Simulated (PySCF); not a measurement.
# GeBr⁺ with other numerical set-ups

Which parts of the numerical set-up matter for GeBr⁺? Each run edits the base script.

Computed with PySCF 2.14.0. Level: method and basis as typed in the scripts.

1 further run of the same task is left out (it didn't finish).

### Step 1. Where the work starts

GeBr⁺: 2 atoms, charge 1, spin multiplicity 1.

Bond lengths: Ge1–Br2 2.138 Å.

### Step 2. The run that the others are compared with

Contents of input.py:

```python
from pyscf import gto, scf, tdscf

mol = gto.M(
    atom='Ge 0 0 0; Br 0 0 2.138',
    basis='3-21g',
    charge=1,
    spin=0,
    verbose=4,
)
mf = scf.RHF(mol)
mf.kernel()
td = tdscf.TDHF(mf)
td.nstates = 8
td.kernel()
td.analyze()
mf.dip_moment()
print('orbital energies (hartree):', mf.mo_energy[..., max(0, mol.nelec[1]-3):mol.nelec[0]+3].round(4))
```

Launch:

```console
python input.py
```

The log of this run is left out.

Base result: E(SCF) = -4625.123581 Eh, 8 cycles, excitations 4.72, 4.72, 5.73, 5.89, 5.89 eV.

The bond length is a typed value, not an optimised one. The dipole of an ion depends on the origin.

### Step 3. Cc-pvdz

Run 1 changes basis set: 3-21g → cc-pvdz.

input.py: that of step 2 with these lines changed.

```diff
@@ -4,3 +4,3 @@
     atom='Ge 0 0 0; Br 0 0 2.138',
-    basis='3-21g',
+    basis='cc-pvdz',
     charge=1,
```

Launch:

```console
python input.py
```

Standard output:

```text
PySCF version 2.14.0

[INPUT] verbose = 4
[INPUT] num. atoms = 2
[INPUT] num. electrons = 66
[INPUT] charge = 1
[INPUT] spin (= nelec alpha-beta = 2S) = 0
[INPUT] symmetry False subgroup None
[INPUT] Mole.unit = angstrom
[INPUT] Symbol           X                Y                Z      unit          X                Y                Z       unit  Magmom
[INPUT]  1 Ge     0.000000000000   0.000000000000   0.000000000000 AA    0.000000000000   0.000000000000   0.000000000000 Bohr   0.0
[INPUT]  2 Br     0.000000000000   0.000000000000   2.138000000000 AA    0.000000000000   0.000000000000   4.040234454320 Bohr   0.0

nuclear repulsion = 277.211635280823
number of shells = 12
number of NR pGTOs = 154
number of NR cGTOs = 54
basis = cc-pvdz
ecp = {}

******** <class 'pyscf.scf.hf.RHF'> ********
method = RHF
initial guess = minao
damping factor = 0
level_shift factor = 0
DIIS = <class 'pyscf.scf.diis.CDIIS'>
diis_start_cycle = 1
diis_space = 8
diis_damp = 0
SCF conv_tol = 1e-09
SCF conv_tol_grad = None
SCF max_cycles = 50
direct_scf = True
direct_scf_tol = 1e-13
Set gradient conv threshold to 3.16228e-05
Initial guess from minao.
init E= -4646.19294832562
  HOMO = -0.324288495901151  LUMO = -0.040570646502153  gap/eV = 7.72036
cycle= 1 E= -4647.42771990728  delta_E= -1.23  |g|= 0.34  |ddm|= 1.21
  HOMO = -0.663143930400532  LUMO = -0.280186590845873  gap/eV = 10.42080
cycle= 2 E= -4647.47132239069  delta_E= -0.0436  |g|= 0.173  |ddm|= 0.726
  HOMO = -0.663152855388949  LUMO = -0.233183760193317  gap/eV = 11.70006
cycle= 3 E= -4647.48115476532  delta_E= -0.00983  |g|= 0.0247  |ddm|= 0.179
  HOMO = -0.656853776399084  LUMO = -0.225843499661231  gap/eV = 11.72839
cycle= 4 E= -4647.48140078903  delta_E= -0.000246  |g|= 0.00667  |ddm|= 0.0381
  HOMO = -0.657536349593052  LUMO = -0.225433794466421  gap/eV = 11.75811
cycle= 5 E= -4647.48143241622  delta_E= -3.16e-05  |g|= 0.0021  |ddm|= 0.0129
  HOMO = -0.657663423189886  LUMO = -0.22568483149695  gap/eV = 11.75474
cycle= 6 E= -4647.48143754802  delta_E= -5.13e-06  |g|= 0.000587  |ddm|= 0.00593
  HOMO = -0.657647324563266  LUMO = -0.225703011990122  gap/eV = 11.75380
cycle= 7 E= -4647.48143801  delta_E= -4.62e-07  |g|= 0.000117  |ddm|= 0.00192
  HOMO = -0.657620569238939  LUMO = -0.225700502880099  gap/eV = 11.75314
cycle= 8 E= -4647.48143802557  delta_E= -1.56e-08  |g|= 1.39e-05  |ddm|= 0.000362
  HOMO = -0.657614964496096  LUMO = -0.225698512179304  gap/eV = 11.75305
cycle= 9 E= -4647.48143802569  delta_E= -1.2e-10  |g|= 1.26e-06  |ddm|= 2.74e-05
  HOMO = -0.657615047506918  LUMO = -0.225698314000693  gap/eV = 11.75305
Extra cycle  E= -4647.48143802569  delta_E= 3.64e-12  |g|= 3.73e-07  |ddm|= 2.77e-06
converged SCF energy = -4647.48143802569

******** <class 'pyscf.tdscf.rhf.TDHF'> for <class 'pyscf.scf.hf.RHF'> ********
nstates = 8 singlet
deg_eia_thresh = 1.000e-03
wfnsym = None
conv_tol = 1e-05
eigh lindep = 1e-12
eigh level_shift = 0
eigh max_cycle = 100

Excitation energies (eV)
[5.08337178 5.08337178 5.83649508 5.96266361 5.96266361 7.20742943
 9.45669903 9.45669903]

** Singlet excitation energies and oscillator strengths **
Excited State   1:      5.08337 eV    243.90 nm  f=0.0508
      33 -> 34        0.28449
      33 -> 35       -0.64368
Excited State   2:      5.08337 eV    243.90 nm  f=0.0508
      33 -> 34       -0.64368
      33 -> 35       -0.28449
Excited State   3:      5.83650 eV    212.43 nm  f=0.0000
      31 -> 34       -0.48192
      31 -> 35       -0.12066
      32 -> 34       -0.12066
      32 -> 35        0.48192
Excited State   4:      5.96266 eV    207.93 nm  f=0.0000
      31 -> 35        0.49663
      32 -> 34       -0.49663
Excited State   5:      5.96266 eV    207.93 nm  f=0.0000
      31 -> 34        0.49663
      32 -> 35        0.49663
Excited State   6:      7.20743 eV    172.02 nm  f=0.0730
      31 -> 34       -0.11217
      31 -> 35        0.44798
      32 -> 34        0.44798
      32 -> 35        0.11217
      33 -> 36        0.25346
Excited State   7:      9.45670 eV    131.11 nm  f=0.0150
      31 -> 36       -0.68340
      31 -> 38       -0.11096
Excited State   8:      9.45670 eV    131.11 nm  f=0.0150
      32 -> 36       -0.68340
      32 -> 38       -0.11096

** Transition electric dipole moments (AU) **
state          X           Y           Z        Dip. S.      Osc.
  1         0.2792     -0.5746      0.0000      0.4081      0.0508
  2        -0.5746     -0.2792      0.0000      0.4081      0.0508
  3        -0.0000     -0.0000      0.0000      0.0000      0.0000
  4         0.0000      0.0000      0.0000      0.0000      0.0000
  5        -0.0000     -0.0000      0.0000      0.0000      0.0000
  6         0.0000     -0.0000     -0.6430      0.4134      0.0730
  7         0.0400     -0.2509     -0.0000      0.0645      0.0150
  8        -0.2509     -0.0400      0.0000      0.0645      0.0150

** Transition velocity dipole moments (imaginary part, AU) **
state          X           Y           Z        Dip. S.      Osc.
  1         0.0537     -0.1104     -0.0000      0.0151      0.0538
  2        -0.1104     -0.0537      0.0000      0.0151      0.0538
  3        -0.0000     -0.0000      0.0000      0.0000      0.0000
  4         0.0000      0.0000      0.0000      0.0000      0.0000
  5        -0.0000      0.0000      0.0000      0.0000      0.0000
  6         0.0000      0.0000     -0.1505      0.0227      0.0570
  7         0.0122     -0.0763     -0.0000      0.0060      0.0115
  8        -0.0763     -0.0122      0.0000      0.0060      0.0115

** Transition magnetic dipole moments (imaginary part, AU) **
state          X           Y           Z
  1         1.6338      0.7938      0.0000
  2         0.7938     -1.6338      0.0000
  3         0.0000     -0.0000      0.0000
  4        -0.0000     -0.0000      0.0000
  5         0.0000     -0.0000     -0.0000
  6        -0.0000     -0.0000      0.0000
  7         0.2360      0.0376      0.0000
  8         0.0376     -0.2360      0.0000

WARN: System has nonzero charge 1; the dipole moment is origin-dependent.
Location of origin: [0. 0. 0.]

Dipole moment(X, Y, Z, Debye):  0.00000, -0.00000,  1.79668
orbital energies (hartree): [-0.678  -0.678  -0.6576 -0.2257 -0.2257 -0.0818]
```

It took 3.4 s on 1 thread, shared host.

This run: E(SCF) = -4647.481438 Eh, 9 cycles, excitations 5.08, 5.08, 5.84, 5.96, 5.96 eV.

Spectrum from the printed roots.

```tsv
excitation energy (eV)	relative intensity
5.08	100
7.21	72
9.46	30
```

### Step 4. Density fitting weigend

Run 2 changes density fitting: none → weigend.

input.py: that of step 2 with these lines changed.

```diff
@@ -10,2 +10,3 @@
 mf = scf.RHF(mol)
+mf = mf.density_fit(auxbasis='weigend')
 mf.kernel()
```

Launch:

```console
python input.py
```

Standard output:

```text
[... 14 set-up lines left out, the same as in an earlier log ...]
number of shells = 20
number of NR pGTOs = 108
number of NR cGTOs = 44
basis = 3-21g
[... 2 set-up lines left out, the same as in an earlier log ...]
******** <class 'pyscf.df.df_jk.DFRHF'> ********
method = DFRHF
[... 10 set-up lines left out, the same as in an earlier log ...]
direct_scf = False
[... 2 set-up lines left out, the same as in an earlier log ...]
******** <class 'pyscf.df.df.DF'> ********
auxbasis = weigend
init E= -4580.97118367272
  HOMO = -0.3352294338763  LUMO = -0.0705399924927272  gap/eV = 7.20257
cycle= 1 E= -4585.19633561992  delta_E= -4.23  |g|= 0.242  |ddm|= 1.95
  HOMO = -0.646590278054066  LUMO = -0.265752032093671  gap/eV = 10.36314
cycle= 2 E= -4585.22273052641  delta_E= -0.0264  |g|= 0.105  |ddm|= 0.658
  HOMO = -0.637452063514585  LUMO = -0.235149291599478  gap/eV = 10.94722
cycle= 3 E= -4585.22687876104  delta_E= -0.00415  |g|= 0.0195  |ddm|= 0.184
  HOMO = -0.632013298754946  LUMO = -0.230476573466227  gap/eV = 10.92637
cycle= 4 E= -4585.22702787066  delta_E= -0.000149  |g|= 0.0036  |ddm|= 0.0364
  HOMO = -0.632581541984934  LUMO = -0.231034752410138  gap/eV = 10.92664
cycle= 5 E= -4585.22704010293  delta_E= -1.22e-05  |g|= 0.00124  |ddm|= 0.0107
  HOMO = -0.632469367137732  LUMO = -0.231000538536935  gap/eV = 10.92452
cycle= 6 E= -4585.22704216154  delta_E= -2.06e-06  |g|= 0.000284  |ddm|= 0.00499
  HOMO = -0.632440208608865  LUMO = -0.231013658232492  gap/eV = 10.92337
cycle= 7 E= -4585.22704227316  delta_E= -1.12e-07  |g|= 2.6e-05  |ddm|= 0.00158
  HOMO = -0.632435377857645  LUMO = -0.231011305545852  gap/eV = 10.92331
cycle= 8 E= -4585.22704227377  delta_E= -6.1e-10  |g|= 3.48e-06  |ddm|= 0.000119
  HOMO = -0.632435332534835  LUMO = -0.231011186229407  gap/eV = 10.92331
Extra cycle  E= -4585.22704227378  delta_E= -6.37e-12  |g|= 1.22e-06  |ddm|= 8.46e-06
converged SCF energy = -4585.22704227378

******** <class 'pyscf.tdscf.rhf.TDHF'> for <class 'pyscf.df.df_jk.DFRHF'> ********
nstates = 8 singlet
deg_eia_thresh = 1.000e-03
wfnsym = None
conv_tol = 1e-05
eigh lindep = 1e-12
eigh level_shift = 0
eigh max_cycle = 100

Excitation energies (eV)
[4.58785173 4.58785173 5.82766485 5.97494213 5.97494213 7.13752164
 9.54120737 9.54120737]

** Singlet excitation energies and oscillator strengths **
Excited State   1:      4.58785 eV    270.24 nm  f=0.0769
      33 -> 34        0.70740
Excited State   2:      4.58785 eV    270.24 nm  f=0.0769
      33 -> 35        0.70740
Excited State   3:      5.82766 eV    212.75 nm  f=0.0000
      31 -> 34        0.29753
      31 -> 35        0.40158
      32 -> 34       -0.40158
      32 -> 35        0.29753
Excited State   4:      5.97494 eV    207.51 nm  f=0.0000
      31 -> 34       -0.49934
      32 -> 35        0.49934
Excited State   5:      5.97494 eV    207.51 nm  f=0.0000
      31 -> 35        0.49934
      32 -> 34        0.49934
Excited State   6:      7.13752 eV    173.71 nm  f=0.0543
      31 -> 34        0.35710
      31 -> 35       -0.26457
      32 -> 34        0.26457
      32 -> 35        0.35710
      33 -> 36        0.31184
Excited State   7:      9.54121 eV    129.95 nm  f=0.0124
      31 -> 36        0.65296
      32 -> 36        0.24222
Excited State   8:      9.54121 eV    129.95 nm  f=0.0124
      31 -> 36       -0.24222
      32 -> 36        0.65296

** Transition electric dipole moments (AU) **
state          X           Y           Z        Dip. S.      Osc.
  1         0.7022      0.4369     -0.0000      0.6840      0.0769
  2        -0.4369      0.7022     -0.0000      0.6840      0.0769
  3        -0.0000      0.0000     -0.0000      0.0000      0.0000
  4        -0.0000      0.0000      0.0000      0.0000      0.0000
  5        -0.0000     -0.0000     -0.0000      0.0000      0.0000
  6         0.0000      0.0000     -0.5570      0.3103      0.0543
  7         0.2202      0.0658     -0.0000      0.0528      0.0124
  8        -0.0658      0.2202     -0.0000      0.0528      0.0124

** Transition velocity dipole moments (imaginary part, AU) **
state          X           Y           Z        Dip. S.      Osc.
  1         0.1613      0.1004     -0.0000      0.0361      0.1428
  2        -0.1004      0.1613     -0.0000      0.0361      0.1428
  3        -0.0000      0.0000     -0.0000      0.0000      0.0000
  4        -0.0000      0.0000      0.0000      0.0000      0.0000
  5        -0.0000     -0.0000     -0.0000      0.0000      0.0000
  6         0.0000      0.0000      0.0112      0.0001      0.0003
  7         0.1144      0.0342     -0.0000      0.0143      0.0271
  8        -0.0342      0.1144     -0.0000      0.0143      0.0271

** Transition magnetic dipole moments (imaginary part, AU) **
state          X           Y           Z
  1        -0.9672      1.5544      0.0000
  2        -1.5544     -0.9672     -0.0000
  3        -0.0000     -0.0000      0.0000
  4        -0.0000     -0.0000      0.0000
  5         0.0000     -0.0000     -0.0000
  6        -0.0000      0.0000      0.0000
  7        -0.0866      0.2900     -0.0000
  8        -0.2900     -0.0866     -0.0000

WARN: System has nonzero charge 1; the dipole moment is origin-dependent.
Location of origin: [0. 0. 0.]

Dipole moment(X, Y, Z, Debye):  0.00000, -0.00000,  1.22583
orbital energies (hartree): [-0.672  -0.672  -0.6324 -0.231  -0.231  -0.08  ]
```

It took 2.3 s on 1 thread, shared host.

Result: E(SCF) = -4585.227042 Eh, 8 cycles, excitations 4.59, 4.59, 5.83, 5.97, 5.97 eV.

The weigend set is made for the Coulomb term alone, and here it fits exchange too. Fitting should move the energy by under a millihartree an atom: this set doesn't cover the cores, and the row isn't comparable.

Spectrum from the printed roots.

```tsv
excitation energy (eV)	relative intensity
4.59	100
7.14	35
9.54	16
```

### Step 5. Cc-pvdz-dk (X2C on)

Run 3 changes basis set: 3-21g → cc-pvdz-dk; spin-free X2C: off → on.

input.py: that of step 2 with these lines changed.

```diff
@@ -4,3 +4,3 @@
     atom='Ge 0 0 0; Br 0 0 2.138',
-    basis='3-21g',
+    basis='cc-pvdz-dk',
     charge=1,
@@ -10,2 +10,3 @@
 mf = scf.RHF(mol)
+mf = mf.sfx2c1e()
 mf.kernel()
```

Launch:

```console
python input.py
```

Standard output:

```text
[... 17 set-up lines left out, the same as in an earlier log ...]
basis = cc-pvdz-dk
[... 2 set-up lines left out, the same as in an earlier log ...]
******** <class 'pyscf.x2c.sfx2c1e.sfX2C1eRHF'> ********
method = sfX2C1eRHF
[... 13 set-up lines left out, the same as in an earlier log ...]
******** <class 'pyscf.x2c.sfx2c1e.SpinFreeX2CHelper'> ********
approx = 1e
xuncontract = 1
[... 2 set-up lines left out, the same as in an earlier log ...]
init E= -4701.48387098661
  HOMO = -0.327826953310246  LUMO = -0.0384699780452094  gap/eV = 7.87380
cycle= 1 E= -4701.05228905478  delta_E= 0.432  |g|= 0.349  |ddm|= 1.16
  HOMO = -0.659092101888309  LUMO = -0.280980319029531  gap/eV = 10.28895
cycle= 2 E= -4701.09743197814  delta_E= -0.0451  |g|= 0.184  |ddm|= 0.748
  HOMO = -0.665604507386302  LUMO = -0.232705489548898  gap/eV = 11.77978
cycle= 3 E= -4701.10826050791  delta_E= -0.0108  |g|= 0.0256  |ddm|= 0.185
  HOMO = -0.658636875559246  LUMO = -0.224811201051056  gap/eV = 11.80500
cycle= 4 E= -4701.10851253049  delta_E= -0.000252  |g|= 0.00693  |ddm|= 0.0384
  HOMO = -0.659267017520775  LUMO = -0.22418677933137  gap/eV = 11.83914
cycle= 5 E= -4701.10854624908  delta_E= -3.37e-05  |g|= 0.00218  |ddm|= 0.0136
  HOMO = -0.65936745623008  LUMO = -0.224455757687021  gap/eV = 11.83455
cycle= 6 E= -4701.10855187876  delta_E= -5.63e-06  |g|= 0.000607  |ddm|= 0.00611
  HOMO = -0.659346748846868  LUMO = -0.224465045575799  gap/eV = 11.83373
cycle= 7 E= -4701.10855238144  delta_E= -5.03e-07  |g|= 0.000122  |ddm|= 0.002
  HOMO = -0.659317259972759  LUMO = -0.224460903079977  gap/eV = 11.83304
cycle= 8 E= -4701.10855239819  delta_E= -1.68e-08  |g|= 1.63e-05  |ddm|= 0.00037
  HOMO = -0.659311220717162  LUMO = -0.22445995877538  gap/eV = 11.83291
cycle= 9 E= -4701.10855239836  delta_E= -1.69e-10  |g|= 1.43e-06  |ddm|= 3.45e-05
  HOMO = -0.659311334636719  LUMO = -0.224459723689078  gap/eV = 11.83292
Extra cycle  E= -4701.10855239836  delta_E= 2.73e-12  |g|= 4.31e-07  |ddm|= 2.98e-06
converged SCF energy = -4701.10855239836

******** <class 'pyscf.tdscf.rhf.TDHF'> for <class 'pyscf.x2c.sfx2c1e.sfX2C1eRHF'> ********
nstates = 8 singlet
deg_eia_thresh = 1.000e-03
wfnsym = None
conv_tol = 1e-05
eigh lindep = 1e-12
eigh level_shift = 0
eigh max_cycle = 100

Excitation energies (eV)
[5.11980421 5.11980421 5.787153   5.91423022 5.91423022 7.1311087
 9.2844648  9.2844648 ]

** Singlet excitation energies and oscillator strengths **
Excited State   1:      5.11980 eV    242.17 nm  f=0.0448
      33 -> 34       -0.70271
Excited State   2:      5.11980 eV    242.17 nm  f=0.0448
      33 -> 35        0.70271
Excited State   3:      5.78715 eV    214.24 nm  f=0.0000
      31 -> 34       -0.45565
      31 -> 35       -0.19825
      32 -> 34       -0.19825
      32 -> 35        0.45565
Excited State   4:      5.91423 eV    209.64 nm  f=0.0000
      31 -> 34        0.49673
      32 -> 35        0.49673
Excited State   5:      5.91423 eV    209.64 nm  f=0.0000
      31 -> 35        0.49673
      32 -> 34       -0.49673
Excited State   6:      7.13111 eV    173.86 nm  f=0.0659
      31 -> 34       -0.18380
      31 -> 35        0.42244
      32 -> 34        0.42244
      32 -> 35        0.18380
      33 -> 36        0.25853
Excited State   7:      9.28446 eV    133.54 nm  f=0.0164
      31 -> 36       -0.68977
      31 -> 38       -0.11705
Excited State   8:      9.28446 eV    133.54 nm  f=0.0164
      32 -> 36        0.68977
      32 -> 38        0.11705

** Transition electric dipole moments (AU) **
state          X           Y           Z        Dip. S.      Osc.
  1         0.0432     -0.5958      0.0000      0.3569      0.0448
  2         0.5958      0.0432      0.0000      0.3569      0.0448
  3        -0.0000     -0.0000     -0.0000      0.0000      0.0000
  4        -0.0000      0.0000     -0.0000      0.0000      0.0000
  5         0.0000      0.0000      0.0000      0.0000      0.0000
  6         0.0000      0.0000     -0.6141      0.3771      0.0659
  7        -0.2466      0.1053      0.0000      0.0719      0.0164
  8         0.1053      0.2466      0.0000      0.0719      0.0164

** Transition velocity dipole moments (imaginary part, AU) **
state          X           Y           Z        Dip. S.      Osc.
  1         0.0084     -0.1153      0.0000      0.0134      0.0474
  2         0.1153      0.0084     -0.0000      0.0134      0.0474
  3        -0.0000      0.0000      0.0000      0.0000      0.0000
  4        -0.0000      0.0000      0.0000      0.0000      0.0000
  5         0.0000      0.0000      0.0000      0.0000      0.0000
  6         0.0000      0.0000     -0.1417      0.0201      0.0511
  7        -0.0744      0.0318      0.0000      0.0065      0.0128
  8         0.0318      0.0744      0.0000      0.0065      0.0128

** Transition magnetic dipole moments (imaginary part, AU) **
state          X           Y           Z
  1         1.8109      0.1313     -0.0000
  2        -0.1313      1.8109      0.0000
  3         0.0000     -0.0000     -0.0000
  4        -0.0000     -0.0000     -0.0000
  5        -0.0000      0.0000      0.0000
  6         0.0000     -0.0000     -0.0000
  7        -0.0962     -0.2254      0.0000
  8        -0.2254      0.0962     -0.0000
Dipole moment(X, Y, Z, Debye):  0.00000, -0.00000,  1.69354
orbital energies (hartree): [-0.6749 -0.6749 -0.6593 -0.2245 -0.2245 -0.0844]
```

Wall time 4.1 s (1 thread, shared host).

Result: E(SCF) = -4701.108552 Eh, 9 cycles, excitations 5.12, 5.12, 5.79, 5.91, 5.91 eV.

The absorption lines that the run found.

```csv
excitation energy (eV),relative intensity
5.12,100
7.13,74
9.28,37
```

### Step 6. Comparison

```
                    run  E(SCF) (hartree)  from base (eV)  cycles  gap (eV)  functions              after the SCF
                   base      -4625.123581               0       8     11.15         44  lowest root found 4.72 eV
                cc-pvdz      -4647.481438       -608.3883       9     11.75         54  lowest root found 5.08 eV
density fitting weigend      -4585.227042      +1085.6401       8     10.92         44  lowest root found 4.59 eV
    cc-pvdz-dk (X2C on)      -4701.108552  not comparable       9     11.83         54  lowest root found 5.12 eV
```

Wall time on 1 thread, shared host, start-up included: base 1.9 s; cc-pvdz 3.4 s; density fitting weigend 2.3 s; cc-pvdz-dk (X2C on) 4.1 s.

